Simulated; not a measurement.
# ScH3Br2: from a guess to a relaxed structure, part 3 of 3

The task: take a trial cell of ScH3Br2 to zero force and stress.

DFT PBE, scalar-relativistic, plane waves, PAW.

**7. Final relaxation**

The end of the coarse run is made exact in the group found at a tolerance of 0.06 Å and reduced to its primitive cell.

File input.yaml:

```yaml
crystal:
  lattice:
    - [5.057550751, 0.0, 0.0]
    - [-2.5287753755, 4.3799674313, 0.0]
    - [0.0, 0.0, 3.8644667475]
  atoms:
    - { symbol: Sc, position: [0.0, 0.0, 0.0] }
    - { symbol: H, position: [0.5, 0.0, 0.5] }
    - { symbol: H, position: [0.5, 0.5, 0.5] }
    - { symbol: H, position: [0.0, 0.5, 0.5] }
    - { symbol: Br, position: [0.3333333333, 0.6666666667, 0.0] }
    - { symbol: Br, position: [0.6666666667, 0.3333333333, 0.0] }
basis:
  ecutwfc: 420
kpoints:
  mp_grid: { grid: [12, 12, 10] }
hamiltonian:
  xc: pbe
scf:
  occupations: { method: gaussian, width: 0.1 }
output:
  forces: true
  stress: true
  eigenvalues: true
relax:
  adjacent_minimum: "off"
  f_tol: 0.01
  max_steps: 80
  cell: { stress_tol: 0.05 }
```

Run with:

```console
dft run input.yaml --threads 1 --pin off --max-ram 2560MiB --backend cpu --events-out ev --progress --plain --runs-dir out
```

Output:

```text
Warning: RAYON_NUM_THREADS=1 ignored (pool sized by the plan → 1); use --threads N
Engine: dft, x86_64-unknown-linux-gnu
Pseudopotentials: kind: paw
Pseudopotential: Sc, paw, valence charge 11, recommended cutoff 420 eV (normal), Sc.paw
Pseudopotential: H, paw, valence charge 1, recommended cutoff 420 eV (normal), H.paw
Pseudopotential: Br, paw, valence charge 7, recommended cutoff 420 eV (normal), Br.paw
Functional definition: PBE
  parameter kappa = 0.804
  parameter beta = 0.06672455060314922
  exchange = pbe_x(kappa = kappa, mu = beta*pi^2/3)
  correlation = pbe_c(beta = beta)
Crystal: 6 atoms, lattice volume = 85.605 Å³
Basis set: ecut = 420 eV, 1711 PW (Γ), exchange–correlation on 72×72×54 points (8 copies of the dense FFT grid, shifted against one another)
Bands: 20, of which v1, the nominal top of the filled ones, is band 14 counted from 1 (13 counted from 0)
Symmetry: 24 space group operations
Space group: P6/mmm (ITA 191), of the structure as read, at distance tolerance 4.4e-5 Å
k-points: 114 of 1440
Non-local potential: Sc, projectors of the file, l = 0: 3, l = 1: 2, l = 2: 3, l = 3: 1
Non-local potential: H, projectors of the file, l = 0: 2, l = 1: 1
Non-local potential: Br, projectors of the file, l = 0: 2, l = 1: 2, l = 2: 2
PAW form: soft (Blöchl's): semilocal exchange-correlation on the pseudo side does not see the compensation charge
PAW one-centre angular grid: Sc, 590 points (default); XC on 64 Gauss nodes
PAW one-centre angular grid: H, 110 points (default); XC on 64 Gauss nodes
PAW one-centre angular grid: Br, 110 points (default); XC on 64 Gauss nodes
Initial density: superposition of atomic densities (neutral atoms: chi_scale 0, normalization atom), corrected by the library's trained network
Initial wavefunctions: pseudopotential atomic-orbital guess
Functional: x = pbe(κ = 0.804, μ = 0.2195149727645171), c = pbe(β = 0.06672455060314922)
SCF iter   1: F=—  HF=-7745.737740 eV  |F-HF|=—  |Δ(HF+E_count)|=         —  Δρ=6.60e-3  dr2=4.36e-2  ethr=1.77e-3  ⟨swp⟩=6.0  Hψ=11476  notcnv=0
preconditioner: auto → Kerker (q_TF=auto, 2.265 Å⁻¹)  [metal: Δε(μ)=0.009 eV  Ē_g=7.670 eV  σ=0.100 eV  W_gap=0.05  n_scr=20 (ndim 8)  ℏωp=17.9 eV  f_vac=0.000  D(μ)=3.17/eV (n_scr^D=26)]
SCF iter   2: F=—  HF=-7745.732771 eV  |F-HF|=—  |Δ(HF+E_count)|=   4.97e-3  Δρ=3.40e-3  dr2=1.23e-2  ethr=1.56e-4  ⟨swp⟩=1.5  Hψ=3312  notcnv=0
SCF iter   3: F=—  HF=-7745.731111 eV  |F-HF|=—  |Δ(HF+E_count)|=   1.66e-3  Δρ=5.65e-4  dr2=5.11e-4  ethr=4.39e-5  ⟨swp⟩=1.6  Hψ=2358  notcnv=0
SCF iter   4: F=—  HF=-7745.731006 eV  |F-HF|=—  |Δ(HF+E_count)|=   1.05e-4  Δρ=1.66e-4  dr2=5.06e-5  ethr=1.82e-6  ⟨swp⟩=2.1  Hψ=3011  notcnv=0
SCF iter   5: F=—  HF=-7745.730956 eV  |F-HF|=—  |Δ(HF+E_count)|=   4.93e-5  Δρ=4.00e-5  dr2=1.94e-6  ethr=1.81e-7  ⟨swp⟩=2.2  Hψ=3290  notcnv=0
SCF iter   6: F=-7745.730956 eV  HF=-7745.730956 eV  |F-HF|=3.99e-8  |Δ(HF+E_count)|=   3.17e-8  Δρ=9.51e-6  dr2=6.83e-8  ethr=3.57e-10  ⟨swp⟩=7.7  Hψ=12269  notcnv=0
SCF 1 converged in 6 iterations: F = -7745.730956 eV  dr2 = 6.83e-8
relax step   1: F+E_penalty+E_count = -7745.73095634 eV  Δ(F+E_penalty+E_count) = +0.000e0 eV  max|allowed force component| = 1.480e-16 eV/Å  Δτ_max = 0.0000 Å  P = -0.309 GPa  Ω = 85.605 Å³  (6 SCF iters, dr2 threshold 1.00e-7 eV, accepted)
Crystal: 6 atoms, lattice volume = 84.305 Å³
Basis set: ecut = 420 eV, 1663 PW (Γ), exchange–correlation on 72×72×54 points (8 copies of the dense FFT grid, shifted against one another)
Initial density: handed on by an earlier stage of this run
Initial wavefunctions: those handed on with the density
iter 1 solved again at ethr=2.16e-4 eV; its pass at ethr=3.10e-3 eV (dr2=6.06e-2 eV) is discarded
SCF iter   1: F=—  HF=-7745.748035 eV  |F-HF|=—  |Δ(HF+E_count)|=         —  Δρ=5.14e-3  dr2=6.07e-2  ethr=2.16e-4  ⟨swp⟩=1.0  Hψ=13229  notcnv=0
preconditioner: auto → Kerker (q_TF=auto, 2.270 Å⁻¹)  [metal: Δε(μ)=0.013 eV  Ē_g=7.670 eV  σ=0.100 eV  W_gap=0.07  n_scr=20 (ndim 8)  ℏωp=18.1 eV  f_vac=0.000  D(μ)=2.41/eV (n_scr^D=20)]
SCF iter   2: F=—  HF=-7745.742952 eV  |F-HF|=—  |Δ(HF+E_count)|=   5.08e-3  Δρ=2.49e-3  dr2=1.61e-2  ethr=2.16e-4  ⟨swp⟩=1.0  Hψ=2280  notcnv=0
SCF iter   3: F=—  HF=-7745.741009 eV  |F-HF|=—  |Δ(HF+E_count)|=   1.94e-3  Δρ=3.79e-4  dr2=2.22e-4  ethr=5.75e-5  ⟨swp⟩=1.1  Hψ=2290  notcnv=0
SCF iter   4: F=—  HF=-7745.740942 eV  |F-HF|=—  |Δ(HF+E_count)|=   6.68e-5  Δρ=1.23e-4  dr2=2.06e-5  ethr=7.92e-7  ⟨swp⟩=2.3  Hψ=3189  notcnv=0
SCF iter   5: F=—  HF=-7745.740939 eV  |F-HF|=—  |Δ(HF+E_count)|=   3.06e-6  Δρ=2.33e-5  dr2=1.06e-6  ethr=7.37e-8  ⟨swp⟩=1.9  Hψ=2827  notcnv=0
SCF iter   6: F=-7745.740939 eV  HF=-7745.740939 eV  |F-HF|=2.91e-9  |Δ(HF+E_count)|=   1.14e-7  Δρ=6.81e-6  dr2=6.60e-8  ethr=2.14e-9  ⟨swp⟩=6.7  Hψ=10245  notcnv=0
SCF 2 converged in 6 iterations: F = -7745.740939 eV  dr2 = 6.60e-8
relax step   2: F+E_penalty+E_count = -7745.74093909 eV  Δ(F+E_penalty+E_count) = -9.983e-3 eV  max|allowed force component| = 7.710e-17 eV/Å  Δτ_max = 0.0000 Å  P = +0.054 GPa  Ω = 84.305 Å³  energy of the carried Pulay correction = +5.501e-4 eV  (6 SCF iters, dr2 threshold 6.00e-7 eV, accepted)
Crystal: 6 atoms, lattice volume = 84.091 Å³
Basis set: ecut = 420 eV, 1651 PW (Γ), exchange–correlation on 72×72×54 points (8 copies of the dense FFT grid, shifted against one another)
iter 1 solved again at ethr=7.63e-5 eV; its pass at ethr=3.10e-3 eV (dr2=2.14e-2 eV) is discarded
SCF iter   1: F=—  HF=-7745.745162 eV  |F-HF|=—  |Δ(HF+E_count)|=         —  Δρ=3.43e-3  dr2=2.33e-2  ethr=7.63e-5  ⟨swp⟩=1.1  Hψ=12601  notcnv=0
preconditioner: auto → Kerker (q_TF=auto, 2.271 Å⁻¹)  [metal: Δε(μ)=0.026 eV  Ē_g=7.706 eV  σ=0.100 eV  W_gap=0.15  n_scr=20 (ndim 8)  ℏωp=18.1 eV  f_vac=0.000  D(μ)=2.22/eV (n_scr^D=8)]
SCF iter   2: F=—  HF=-7745.743072 eV  |F-HF|=—  |Δ(HF+E_count)|=   2.09e-3  Δρ=1.69e-3  dr2=6.25e-3  ethr=7.63e-5  ⟨swp⟩=1.0  Hψ=2281  notcnv=0
SCF iter   3: F=—  HF=-7745.742254 eV  |F-HF|=—  |Δ(HF+E_count)|=   8.18e-4  Δρ=2.90e-4  dr2=1.20e-4  ethr=2.23e-5  ⟨swp⟩=1.4  Hψ=2338  notcnv=0
SCF iter   4: F=—  HF=-7745.742204 eV  |F-HF|=—  |Δ(HF+E_count)|=   4.99e-5  Δρ=9.50e-5  dr2=1.30e-5  ethr=4.29e-7  ⟨swp⟩=2.1  Hψ=2980  notcnv=0
SCF iter   5: F=—  HF=-7745.742202 eV  |F-HF|=—  |Δ(HF+E_count)|=   1.70e-6  Δρ=1.89e-5  dr2=4.70e-7  ethr=4.63e-8  ⟨swp⟩=2.3  Hψ=3371  notcnv=0
SCF iter   6: F=-7745.742202 eV  HF=-7745.742202 eV  |F-HF|=5.39e-10  |Δ(HF+E_count)|=   7.77e-8  Δρ=5.35e-6  dr2=3.88e-8  ethr=1.52e-9  ⟨swp⟩=5.3  Hψ=9372  notcnv=0
SCF 3 converged in 6 iterations: F = -7745.742202 eV  dr2 = 3.88e-8
relax step   3: F+E_penalty+E_count = -7745.74220224 eV  Δ(F+E_penalty+E_count) = -1.263e-3 eV  max|allowed force component| = 2.529e-16 eV/Å  Δτ_max = 0.0000 Å  P = -0.127 GPa  Ω = 84.091 Å³  energy of the carried Pulay correction = +6.323e-4 eV  (6 SCF iters, dr2 threshold 4.25e-7 eV, accepted)
Crystal: 6 atoms, lattice volume = 84.004 Å³
iter 1 solved again at ethr=5.28e-6 eV; its pass at ethr=3.10e-3 eV (dr2=1.48e-3 eV) is discarded
SCF iter   1: F=—  HF=-7745.743039 eV  |F-HF|=—  |Δ(HF+E_count)|=         —  Δρ=9.29e-4  dr2=1.40e-3  ethr=5.28e-6  ⟨swp⟩=2.3  Hψ=12514  notcnv=0
preconditioner: auto → Kerker (q_TF=auto, 2.272 Å⁻¹)  [metal: Δε(μ)=0.010 eV  Ē_g=7.764 eV  σ=0.100 eV  W_gap=0.05  n_scr=20 (ndim 8)  ℏωp=18.1 eV  f_vac=0.000  D(μ)=2.17/eV (n_scr^D=8)]
SCF iter   2: F=—  HF=-7745.742898 eV  |F-HF|=—  |Δ(HF+E_count)|=   1.41e-4  Δρ=4.74e-4  dr2=3.89e-4  ethr=5.00e-6  ⟨swp⟩=1.1  Hψ=2290  notcnv=0
SCF iter   3: F=—  HF=-7745.742841 eV  |F-HF|=—  |Δ(HF+E_count)|=   5.78e-5  Δρ=9.07e-5  dr2=1.17e-5  ethr=1.39e-6  ⟨swp⟩=1.6  Hψ=2537  notcnv=0
SCF iter   4: F=—  HF=-7745.742809 eV  |F-HF|=—  |Δ(HF+E_count)|=   3.12e-5  Δρ=3.20e-5  dr2=1.34e-6  ethr=4.19e-8  ⟨swp⟩=2.1  Hψ=3257  notcnv=0
iter 5 did not close the SCF: its close was put off for the readings that it lacked (scf_convergence_deferred on its scf_iter line)
SCF iter   5: F=-7745.742809 eV  HF=-7745.742809 eV  |F-HF|=1.08e-8  |Δ(HF+E_count)|=   1.31e-7  Δρ=6.52e-6  dr2=4.37e-8  ethr=4.79e-9  ⟨swp⟩=2.2  Hψ=3477  notcnv=0
SCF iter   6: F=-7745.742809 eV  HF=-7745.742809 eV  |F-HF|=3.05e-10  |Δ(HF+E_count)|=   1.69e-8  Δρ=1.96e-6  dr2=5.42e-9  ethr=1.56e-10  ⟨swp⟩=3.0  Hψ=8148  notcnv=0
SCF 4 converged in 6 iterations: F = -7745.742809 eV  dr2 = 5.42e-9
relax step   4: F+E_penalty+E_count = -7745.74280922 eV  Δ(F+E_penalty+E_count) = -6.070e-4 eV  max|allowed force component| = 4.441e-16 eV/Å  Δτ_max = 0.0000 Å  P = +0.023 GPa  Ω = 84.004 Å³  energy of the carried Pulay correction = +6.738e-4 eV  (6 SCF iters, dr2 threshold 1.72e-7 eV, accepted)
Initial wavefunctions: pseudopotential atomic-orbital guess (no wavefunctions were taken with the density)
iter 1 solved again at ethr=1.19e-7 eV; its pass at ethr=3.10e-3 eV (dr2=3.34e-5 eV) is discarded
SCF iter   1: F=—  HF=-7745.742251 eV  |F-HF|=—  |Δ(HF+E_count)|=         —  Δρ=5.41e-5  dr2=2.85e-7  ethr=1.19e-7  ⟨swp⟩=4.2  Hψ=19212  notcnv=0
preconditioner: auto → Kerker (q_TF=auto, 2.272 Å⁻¹)  [metal: Δε(μ)=0.010 eV  Ē_g=7.757 eV  σ=0.100 eV  W_gap=0.06  n_scr=20 (ndim 8)  ℏωp=18.1 eV  f_vac=0.000  D(μ)=2.18/eV (n_scr^D=8)]
SCF iter   2: F=—  HF=-7745.742227 eV  |F-HF|=—  |Δ(HF+E_count)|=   2.38e-5  Δρ=2.87e-5  dr2=8.16e-8  ethr=1.02e-9  ⟨swp⟩=2.3  Hψ=3694  notcnv=0
SCF iter   3: F=—  HF=-7745.742228 eV  |F-HF|=—  |Δ(HF+E_count)|=   9.84e-7  Δρ=9.88e-7  dr2=6.49e-10  ethr=2.92e-10  ⟨swp⟩=2.1  Hψ=3330  notcnv=0
SCF iter   4: F=—  HF=-7745.742228 eV  |F-HF|=—  |Δ(HF+E_count)|=  3.60e-10  Δρ=3.08e-7  dr2=1.51e-10  ethr=2.32e-12  ⟨swp⟩=2.5  Hψ=3877  notcnv=0
iter 5 did not close the SCF: its close was put off for the readings that it lacked (scf_convergence_deferred on its scf_iter line)
SCF iter   5: F=-7745.742228 eV  HF=-7745.742228 eV  |F-HF|=6.37e-12  |Δ(HF+E_count)|=  2.91e-11  Δρ=1.13e-7  dr2=2.25e-11  ethr=1.00e-12  ⟨swp⟩=1.2  Hψ=2305  notcnv=0
SCF iter   6: F=-7745.742228 eV  HF=-7745.742228 eV  |F-HF|=3.64e-12  |Δ(HF+E_count)|=    0.00e0  Δρ=2.99e-8  dr2=4.50e-13  ethr=1.00e-12  ⟨swp⟩=3.3  Hψ=7863  notcnv=0
SCF 5 converged in 6 iterations: F = -7745.742228 eV  dr2 = 4.50e-13
relax step   5: F+E_penalty+E_count = -7745.74222833 eV  Δ(F+E_penalty+E_count) = +5.809e-4 eV  max|allowed force component| = 4.379e-16 eV/Å  Δτ_max = 0.0000 Å  P = +0.020 GPa  Ω = 84.004 Å³  stress off target by 2.38e-2 GPa  SCF on the basis re-selected at this cell (its energy is not comparable with the rows above)  (6 SCF iters)
basis re-selected at this cell: Δ(F+E_penalty+E_count) = +5.809e-4 eV, ΔP = -0.003 GPa vs the last step (what re-selecting the basis moved, of the pressure what is left beyond the Pulay correction that the steps carried, after the strain that the cell walked since its last selection, with what the two solves' SCF thresholds leave and, on support functions, any second-order correction that the steps lacked; it is no measure of the basis error at this ecutwfc). This SCF's stress stands 2.38e-2 GPa from its target on what of the cell is left free (relax.cell.stress_tol is 5.00e-2 GPa) and its largest allowed force component is 4.38e-16 eV/Å (relax.f_tol is 1.00e-2 eV/Å): within both
SCF converged after 6 iterations
Free energy (F): -7745.742228 eV
Harris-Foulkes:  -7745.742228 eV  (|F-HF|=3.64e-12)
Internal energy: -7745.731333 eV  (E = F + TS)
E sigma→0 (E₀):  -7745.736781 eV
Entropy (-TS):   -0.010895 eV (-1.816 meV/atom)
Fermi energy:    7.376970 eV
--- Per-component energies (eV) ---
  E_band       = -204.074927
  E_kinetic    = 562.156064
  E_local      = -1313.647062  (includes V_loc(G=0)·N_el)
  E_nonlocal   = 227.282061
  E_hartree    = 413.960400
  E_xc         = -656.441349
  E_vxc        = -366.762623  (∫ρ·V_xc dr)
  E_paw        = -5450.388897  (= ΣΔE_a)
  E_vpaw       = -141.021491  (= ΣTr[D̂ρ^β])
  E_aug_tail   = -0.002673  (compensation charges beyond the density's cutoff)
  E_ewald      = -1528.649877
  E_smearing   = -0.010895  (= −TS)
  E_closure    = -0.000000  (closes the sum)
  Σ components = -7745.742228   (vs F -7745.742228, Δ=0.00e0)
--- Forces (eV/Å), atoms counted from 1 ---
  atom   1  Sc     0.00000000     0.00000000     0.00000000
  atom   2  H      0.00000000    -0.00000000     0.00000000
  atom   3  H     -0.00000000     0.00000000     0.00000000
  atom   4  H     -0.00000000    -0.00000000     0.00000000
  atom   5  Br    -0.00000000    -0.00000000     0.00000000
  atom   6  Br     0.00000000     0.00000000     0.00000000
  max |Σ_I F_I| component: 1.30e-16 eV/Å
--- Stress (GPa, compression-positive) ---
        0.023759       0.000000       0.000000
        0.000000       0.023759      -0.000000
        0.000000      -0.000000       0.011857
  P = ⅓ Tr σ = 0.0198 GPa (0.198 kbar)
--- Band table (eV; the first three rows and the last of 114) ---
  k-point 0: bands = ["-43.6740", "-22.3040", "-22.3040", "-22.1560", "-10.2473", "-8.0383", "0.1508", "0.1508", "3.1407", "3.7381", "3.8782", "3.8782", "5.0617", "7.8098", "8.2327", "8.2327", "8.5002", "8.5002", "9.4200", "9.5796"]
  k-point 1: bands = ["-43.6737", "-22.3036", "-22.3036", "-22.1603", "-10.2150", "-8.0199", "0.2149", "0.2149", "2.0235", "3.9126", "3.9126", "4.8590", "4.9208", "7.9663", "7.9663", "7.9804", "8.3944", "8.3944", "9.4887", "9.4887"]
  k-point 2: bands = ["-43.6730", "-22.3026", "-22.3026", "-22.1715", "-10.1279", "-7.9711", "0.3957", "0.3957", "0.8302", "4.0075", "4.0075", "4.3794", "6.2895", "7.2628", "7.2628", "8.1275", "8.1275", "8.3841", "9.3838", "9.3838"]
  k-point 113: bands = ["-43.6710", "-22.3044", "-22.3044", "-22.2003", "-8.9589", "-8.9589", "0.3292", "0.4478", "0.4478", "2.9928", "2.9928", "4.8385", "5.9468", "7.6708", "7.6708", "8.2521", "8.2521", "9.0105", "9.4504", "9.4504"]
--- Relaxed structure (4 steps of the walk, 4 accepted, 1 SCFs on fresh bases) ---
  F+E_penalty+E_count = -7745.74222833 eV   max|allowed force component| = 4.379e-16 eV/Å   (the final SCF, on the basis selected at the relaxed cell)
  cell:  # Å, volume = 84.0040 Å³
    - [5.088547089386226, 0.0, 0.0]
    - [-2.544273544693113, 4.4068110477618365, 0.0]
    - [0.0, 0.0, 3.7461202936295517]
  atoms:
    - { symbol: Sc, position: [-2.162530006919886e-34, -4.6414181938483263e-35, 0.0] }
    - { symbol: H, position: [0.5, 8.549980883404815e-35, 0.5] }
    - { symbol: H, position: [0.5, 0.5000000000000001, 0.5] }
    - { symbol: H, position: [5.551115123125783e-17, 0.5000000000000001, 0.5] }
    - { symbol: Br, position: [0.33333333333333337, 0.6666666666666669, 0.0] }
    - { symbol: Br, position: [0.6666666666666667, 0.33333333333333337, 0.0] }
```

It took 42 s on 1 thread of AMD EPYC 7B13 (Zen 3), shared host; peak memory 0.54 GiB.

The steps of the relaxation:

| step | E - E(step 1) (eV/cell) | largest force component (eV/Å) | pressure (GPa) | volume (Å³) |
| --- | --- | --- | --- | --- |
| 1 | 0.0000 | 0.0000 | -0.31 | 85.61 |
| 2 | -0.0100 | 0.0000 | 0.05 | 84.30 |
| 3 | -0.0112 | 0.0000 | -0.13 | 84.09 |
| 4 | -0.0119 | 0.0000 | 0.02 | 84.00 |
| 5 | -0.0113 | 0.0000 | 0.02 | 84.00 |

Step 1 is the start. Step 5 repeats the geometry before it on a plane-wave basis chosen anew for that cell, so its energy need not be comparable with the rows above.

|  | before | after | change |
| --- | --- | --- | --- |
| a (Å) | 5.058 | 5.089 | +0.6 % |
| b (Å) | 5.058 | 5.089 | +0.6 % |
| c (Å) | 3.864 | 3.746 | -3.1 % |
| volume (Å³/atom) | 14.27 | 14.00 | -1.9 % |
| shortest distance (Å) | 2.422 | 2.380 | -1.7 % |
| space group (0.01 Å) | P6/mmm | P6/mmm | same |

The run keeps the 24 symmetry operations of the start, so it could not have lowered the symmetry.

**8. Changing settings: ecutwfc 600 eV**

input.yaml, as its differences from that of step 7:

```diff
@@ -2,5 +2,5 @@
   lattice:
-    - [5.057550751, 0.0, 0.0]
-    - [-2.5287753755, 4.3799674313, 0.0]
-    - [0.0, 0.0, 3.8644667475]
+    - [5.0885470894, 0.0, 0.0]
+    - [-2.5442735447, 4.4068110478, 0.0]
+    - [0.0, 0.0, 3.7461202936]
   atoms:
@@ -13,3 +13,3 @@
 basis:
-  ecutwfc: 420
+  ecutwfc: "600 eV"
 kpoints:
@@ -22,8 +22,3 @@
   forces: true
+  eigenvalues: true
   stress: true
-  eigenvalues: true
-relax:
-  adjacent_minimum: "off"
-  f_tol: 0.01
-  max_steps: 80
-  cell: { stress_tol: 0.05 }
```

Run with:

```console
dft run input.yaml --threads 1 --pin off --max-ram 2560MiB --backend cpu --events-out ev --progress --plain --runs-dir out
```

Output (excerpt; [...] marks lines left out):

```text
Warning: RAYON_NUM_THREADS=1 ignored (pool sized by the plan → 1); use --threads N
[...]
[... 5 set-up lines as earlier in the session ...]
[...]
Crystal: 6 atoms, lattice volume = 84.004 Å³
[...]
  atom   6  Br     0.00000000    -0.00000000     0.00000000
[...]
--- Stress (GPa, compression-positive) ---
        0.024108      -0.000000      -0.000000
        0.000000       0.024108      -0.000000
       -0.000000      -0.000000       0.010057
  P = ⅓ Tr σ = 0.0194 GPa (0.194 kbar)
--- Band table (eV; the first three rows and the last of 114) ---
  k-point 0: bands = ["-43.6751", "-22.3046", "-22.3046", "-22.1566", "-10.2478", "-8.0387", "0.1506", "0.1506", "3.1405", "3.7380", "3.8779", "3.8779", "5.0614", "7.8094", "8.2319", "8.2319", "8.4999", "8.4999", "9.4194", "9.5790"]
[...]
```

Wall time 11 s (1 thread of AMD EPYC 7B13 (Zen 3), shared host); peak memory 0.61 GiB.

| run | ending | energy change | pressure (GPa) | gap (eV) | force (eV/Å) | cycles | time |
| --- | --- | --- | --- | --- | --- | --- | --- |
| step 7 | converged | 0 | 0.0 | 0.00 | 0.00 | - | 42 s |
| variant | converged | -1.1 meV/atom | 0.0 | 0.00 | 0.00 | 6 | 11 s |

Changing the cutoff moves the energy by -1.1 meV/atom. More plane waves (600 against 420 eV) lower the energy, so the reference carries at least that much basis error.

**9. Outcome**

The summary covers parts 1 to 3. Changes of volume or cell count from the first structure of part 1.

| quantity | value |
| --- | --- |
| symmetry at the end (tolerance 0.05 Å) | space group P6/mmm (No. 191) |
| conventional cell | a = 5.089 Å, b = 5.089 Å, c = 3.746 Å, α = 90.00°, β = 90.00°, γ = 120.00° |
| volume | 14.00 Å³/atom |
| energy over the elements (uncorrected; H, N, O, F and Cl as molecules) | +0.68 eV/atom |
| gap on the mesh | none (metal) |

What this shows: The space group P6/mmm (No. 191) is kept, and the volume per atom shrinks by 19.1 % from the first guess. The formation energy is positive, so the separate elements lie lower. No finished test with a distortion of lower symmetry is shown, so the end may be a saddle point. Other magnetic orders were not searched.
